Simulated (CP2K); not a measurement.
# CH7BOSi (SMILES CBO[SiH3]): PM3

What is the vertical ionisation energy of CH7BOSi at PM3? 

Program for the calculation: CP2K 2026.2.

1 further run of the same task is left out (it didn't finish).

## (1) The molecule

CH7BOSi has 11 atoms, charge 0, and is taken as a singlet. As SMILES, `CBO[SiH3]`. The shape is that of a GFN2-xTB optimisation. This is one conformer, not always the lowest.

Bond lengths: C1–B2 1.587 Å, B2–O3 1.319 Å, O3–Si4 1.612 Å, C1–H5 1.087 Å, C1–H6 1.089 Å, C1–H7 1.089 Å, B2–H8 1.181 Å, Si4–H9 1.462 Å, Si4–H10 1.462 Å, Si4–H11 1.467 Å. Some angles: C1–B2–O3 122.2°, B2–O3–Si4 156.3°, C1–B2–H8 120.4°, O3–B2–H8 117.4°, B2–C1–H5 112.9°, B2–C1–H6 110.4°, B2–C1–H7 111.0°, O3–Si4–H9 104.1°, O3–Si4–H10 104.3°, O3–Si4–H11 112.8°.

## (2) Energy and gradient at PM3

The input, cp2k_ase.py:

```python
import numpy as np
from ase import Atoms
from ase.calculators.cp2k import CP2K

atoms = Atoms(['C', 'B', 'O', 'Si', 'H', 'H', 'H', 'H', 'H', 'H', 'H'],
              positions=[(0.133020, 1.650950, -0.630750),
                         (-0.214190, 0.170970, -1.087620),
                         (-0.195420, -0.846540, -0.249120),
                         (0.001490, -1.588010, 1.168570),
                         (0.420580, 1.714050, 0.415660),
                         (-0.722910, 2.306160, -0.783570),
                         (0.942060, 2.064600, -1.230090),
                         (-0.507280, -0.054930, -2.209650),
                         (1.025170, -2.597760, 0.903530),
                         (-1.316330, -2.143820, 1.470060),
                         (0.433800, -0.675670, 2.232970)])
atoms.set_cell([10.3, 12.9, 12.4])
atoms.center()
cp2k_input = """
&FORCE_EVAL
    METHOD QS
    &DFT
        &QS
            METHOD PM3
            EPS_DEFAULT 1.0E-10
            &SE
                &COULOMB
                    CUTOFF [angstrom] 50
                    RC_RANGE [angstrom] 0
                &END COULOMB
                &EXCHANGE
                    CUTOFF [angstrom] 50
                    RC_RANGE [angstrom] 0
                &END EXCHANGE
            &END SE
        &END QS
        &POISSON
            PERIODIC NONE
            POISSON_SOLVER ANALYTIC
        &END POISSON
        &SCF
            SCF_GUESS ATOMIC
            EPS_SCF 1.0E-06
            MAX_SCF 100
            ADDED_MOS 2
            &DIAGONALIZATION
                ALGORITHM STANDARD
            &END DIAGONALIZATION
            &MIXING
                METHOD DIRECT_P_MIXING
                ALPHA 0.4
            &END MIXING
        &END SCF
        &PRINT
            &MOMENTS
                PERIODIC F
                REFERENCE COM
                MAX_MOMENT 1
            &END MOMENTS
            &MO ON
                ENERGIES T
                OCCUPATION_NUMBERS T
                NDIGITS 6
                &EACH
                    QS_SCF 0
                &END EACH
                ADD_LAST NUMERIC
            &END MO
            &HIRSHFELD OFF
            &END HIRSHFELD
        &END PRINT
    &END DFT
    &SUBSYS
    &END SUBSYS
&END FORCE_EVAL
"""
calc = CP2K(command="cp2k.psmp -s", label="gas", inp=cp2k_input, basis_set=None, basis_set_file=None, potential_file=None, pseudo_potential=None, xc=None, cutoff=None, max_scf=None, charge=None, uks=False,
            force_eval_method=None, print_level="LOW", poisson_solver=None, stress_tensor=False)
atoms.calc = calc
print("E / eV:", round(atoms.get_potential_energy(), 6))
forces = atoms.get_forces()
print(np.array2string(forces, precision=5, suppress_small=True))
print("largest force / (eV/A): %.4f" % np.linalg.norm(forces, axis=1).max())
```

On the command line:

```sh
$ OMP_NUM_THREADS=1 python cp2k_ase.py
```

What it wrote:

```text
E / eV: -652.135944
[[-0.08918 -0.10786 -0.20027]
 [ 0.30891  0.33038  1.12504]
 [-0.48478  0.7795  -2.74786]
 [ 0.26497  0.05404  1.11451]
 [ 0.0558  -0.08675  0.22202]
 [-0.21855 -0.00794  0.00329]
 [ 0.18287 -0.08026 -0.09686]
 [-0.11869 -0.04533 -0.50201]
 [ 0.36931 -0.57681  0.19132]
 [-0.42862 -0.42745  0.38244]
 [ 0.15796  0.16847  0.50838]]
largest force / (eV/A): 2.8971
```

gas.out, shortened:

```text
CP2K| version string:                                       CP2K version 2026.2
[...]
 GLOBAL| Method name                                                        CP2K
[...]
 GLOBAL| Run type                                                   ENERGY_FORCE
[...]
 *** WARNING in qs_kind_types.F:2264 :: Information provided in the input ***
 *** file regarding BASIS for KIND <C> will be ignored!                   ***
 *** WARNING in qs_kind_types.F:2264 :: Information provided in the input ***
 *** file regarding BASIS for KIND <B> will be ignored!                   ***
 *** WARNING in qs_kind_types.F:2264 :: Information provided in the input ***
 *** file regarding BASIS for KIND <O> will be ignored!                   ***
 *** WARNING in qs_kind_types.F:2264 :: Information provided in the input ***
 *** file regarding BASIS for KIND <Si> will be ignored!                  ***
 *** WARNING in qs_kind_types.F:2264 :: Information provided in the input ***
 *** file regarding BASIS for KIND <H> will be ignored!                   ***
[...]
                             - Atoms:                                         11
[...]
                             - Spherical basis functions:                     23
[...]
 Number of electrons:                                                         24
[...]
     1 P_Mix/Diag. 0.40E+00    0.0     0.83592627       -18.1607148991 -1.82E+01
[...]
    17 DIIS/Diag.  0.27E-06    0.0     0.00000045       -23.9655560137 -1.31E-11
  *** SCF run converged in    17 steps ***
  Core-core repulsion energy [eV]:                           1332.33884487701857
  Core Hamiltonian energy [eV]:                             -1002.97912984813740
  Two-electron integral energy [eV]:                        -1962.99131810670610
  Electronic energy [eV]:                                   -1984.47478890149068
  Total energy [eV]:                                         -652.13594402447188
  Atomic reference energy [eV]:                               648.37686919177759
  Heat of formation [kcal/mol]:                               -86.68633185117595
[...]
 SE_DIPOLE| Moment [Debye]         -0.26090061       0.43320416      -1.48799752
 SE_DIPOLE| Derivative [a.u.]       0.00000000       0.00000000       0.00000000
 ENERGY| Total FORCE_EVAL ( QS ) energy [hartree]            -23.965556013696407
[...]
```

Run time: 2 s. Hardware: 1 thread of Intel Xeon Platinum 8259CL at 2.50GHz (Skylake/Cascade Lake), shared host; peak memory 0.19 GiB.

## (3) The doublet cation, same level

The input, run.py:

```python
import numpy as np
from ase import Atoms
from ase.calculators.cp2k import CP2K

atoms = Atoms(['C', 'B', 'O', 'Si', 'H', 'H', 'H', 'H', 'H', 'H', 'H'],
              positions=[(0.133020, 1.650950, -0.630750),
                         (-0.214190, 0.170970, -1.087620),
                         (-0.195420, -0.846540, -0.249120),
                         (0.001490, -1.588010, 1.168570),
                         (0.420580, 1.714050, 0.415660),
                         (-0.722910, 2.306160, -0.783570),
                         (0.942060, 2.064600, -1.230090),
                         (-0.507280, -0.054930, -2.209650),
                         (1.025170, -2.597760, 0.903530),
                         (-1.316330, -2.143820, 1.470060),
                         (0.433800, -0.675670, 2.232970)])
atoms.set_cell([10.3, 12.9, 12.4])
atoms.center()
inp = """
&FORCE_EVAL
    METHOD QUICKSTEP
    &DFT
        CHARGE 1
        MULTIPLICITY 2
        SPIN_POLARIZED T
        &QS
            METHOD PM3
            EPS_DEFAULT 1.0E-10
            &SE
                &COULOMB
                    CUTOFF [angstrom] 50
                    RC_RANGE [angstrom] 0
                &END COULOMB
                &EXCHANGE
                    CUTOFF [angstrom] 50
                    RC_RANGE [angstrom] 0
                &END EXCHANGE
            &END SE
        &END QS
        &POISSON
            PERIODIC NONE
            POISSON_SOLVER ANALYTIC
        &END POISSON
        &SCF
            SCF_GUESS ATOMIC
            EPS_SCF 1.0E-06
            MAX_SCF 50
            &OT
                MINIMIZER DIIS
                PRECONDITIONER FULL_ALL
            &END OT
            &OUTER_SCF
                EPS_SCF 1.0E-06
                MAX_SCF 8
            &END OUTER_SCF
        &END SCF
        &PRINT
            &MOMENTS
                PERIODIC F
                REFERENCE COM
                MAX_MOMENT 1
            &END MOMENTS
            &MO_CUBES
                NLUMO 1
                NHOMO -1
                WRITE_CUBE F
            &END MO_CUBES
            &HIRSHFELD OFF
            &END HIRSHFELD
        &END PRINT
    &END DFT
    &SUBSYS
    &END SUBSYS
&END FORCE_EVAL
"""
calculator = CP2K(command="cp2k.psmp -s", label="job", inp=inp, basis_set=None, basis_set_file=None, potential_file=None, pseudo_potential=None, xc=None, cutoff=None, max_scf=None, charge=None, uks=False,
            force_eval_method=None, print_level="LOW", poisson_solver=None, stress_tensor=False)
atoms.calc = calculator
e = atoms.get_potential_energy()
f = atoms.get_forces()
print(f"energy = {e:.6f} eV")
print("forces (eV/angstrom):")
for s, v in zip(atoms.get_chemical_symbols(), f):
    print(f"{s:2s} {v[0]:10.5f} {v[1]:10.5f} {v[2]:10.5f}")
```

On the command line:

```sh
$ OMP_NUM_THREADS=1 python run.py
```

What it wrote:

```text
energy = -643.074950 eV
forces (eV/angstrom):
C    -0.06017   -0.06934   -0.09032
B     0.03912   -0.81970    0.78417
O     0.12376    3.02730   -1.78675
Si   -0.19629   -1.92959    0.79500
H     0.06571   -0.15777    0.29340
H    -0.29408   -0.00241   -0.05170
H     0.22128   -0.09180   -0.18068
H    -0.12694   -0.00628   -0.56890
H     0.39555   -0.32347    0.24239
H    -0.33338   -0.19072    0.40251
H     0.16543    0.56378    0.16089
```

job.out, shortened:

```text
CP2K| version string:                                       CP2K version 2026.2
[...]
 GLOBAL| Method name                                                        CP2K
[...]
 GLOBAL| Run type                                                   ENERGY_FORCE
[...]
 *** WARNING in qs_kind_types.F:2264 :: Information provided in the input ***
 *** file regarding BASIS for KIND <C> will be ignored!                   ***
 *** WARNING in qs_kind_types.F:2264 :: Information provided in the input ***
 *** file regarding BASIS for KIND <B> will be ignored!                   ***
 *** WARNING in qs_kind_types.F:2264 :: Information provided in the input ***
 *** file regarding BASIS for KIND <O> will be ignored!                   ***
 *** WARNING in qs_kind_types.F:2264 :: Information provided in the input ***
 *** file regarding BASIS for KIND <Si> will be ignored!                  ***
 *** WARNING in qs_kind_types.F:2264 :: Information provided in the input ***
 *** file regarding BASIS for KIND <H> will be ignored!                   ***
[...]
                             - Atoms:                                         11
[...]
                             - Spherical basis functions:                     23
[...]
 Number of electrons:                                                         12
[...]
     1 OT DIIS     0.15E+00    0.0     0.14940714       -19.5075913065 -1.95E+01
[...]
    19 OT DIIS     0.15E+00    0.0     0.00000041       -23.6325706058 -8.44E-10
  *** SCF run converged in    19 steps ***
  Core-core repulsion energy [eV]:                           1332.33884487701857
  Core Hamiltonian energy [eV]:                              -970.40366524244962
  Two-electron integral energy [eV]:                        -2010.02025981181987
  Electronic energy [eV]:                                   -1975.41379514835967
  Total energy [eV]:                                         -643.07495027134098
  Atomic reference energy [eV]:                               648.37686919177759
  Heat of formation [kcal/mol]:                               122.26516455262427
[...]
 SE_DIPOLE| Moment [Debye]         -0.08427505       0.19123414      -0.35741975
 SE_DIPOLE| Derivative [a.u.]       0.00000000       0.00000000       0.00000000
[...]
 ENERGY| Total FORCE_EVAL ( QS ) energy [hartree]            -23.632570605816497
[...]
```

Run time: 4.2 s. Hardware: 1 thread of Intel Xeon Platinum 8259CL at 2.50GHz (Skylake/Cascade Lake), shared host; peak memory 0.19 GiB.

## (4) Results

At PM3:

```
                                          quantity           value
                     singlet CH7BOSi: total energy    -23.96556 Eh
                    singlet CH7BOSi: dipole moment          1.57 D
                      singlet CH7BOSi: HOMO energy        -9.53 eV
                      singlet CH7BOSi: LUMO energy         0.83 eV
                    singlet CH7BOSi: HOMO–LUMO gap        10.36 eV
                singlet CH7BOSi: heat of formation  -86.7 kcal/mol
                      doublet cation: total energy    -23.63257 Eh
                 doublet cation: heat of formation  122.3 kcal/mol
vertical ionisation energy (to the doublet cation)        9.061 eV
```

Removing an electron at fixed nuclei costs 9.06 eV (874 kJ/mol).
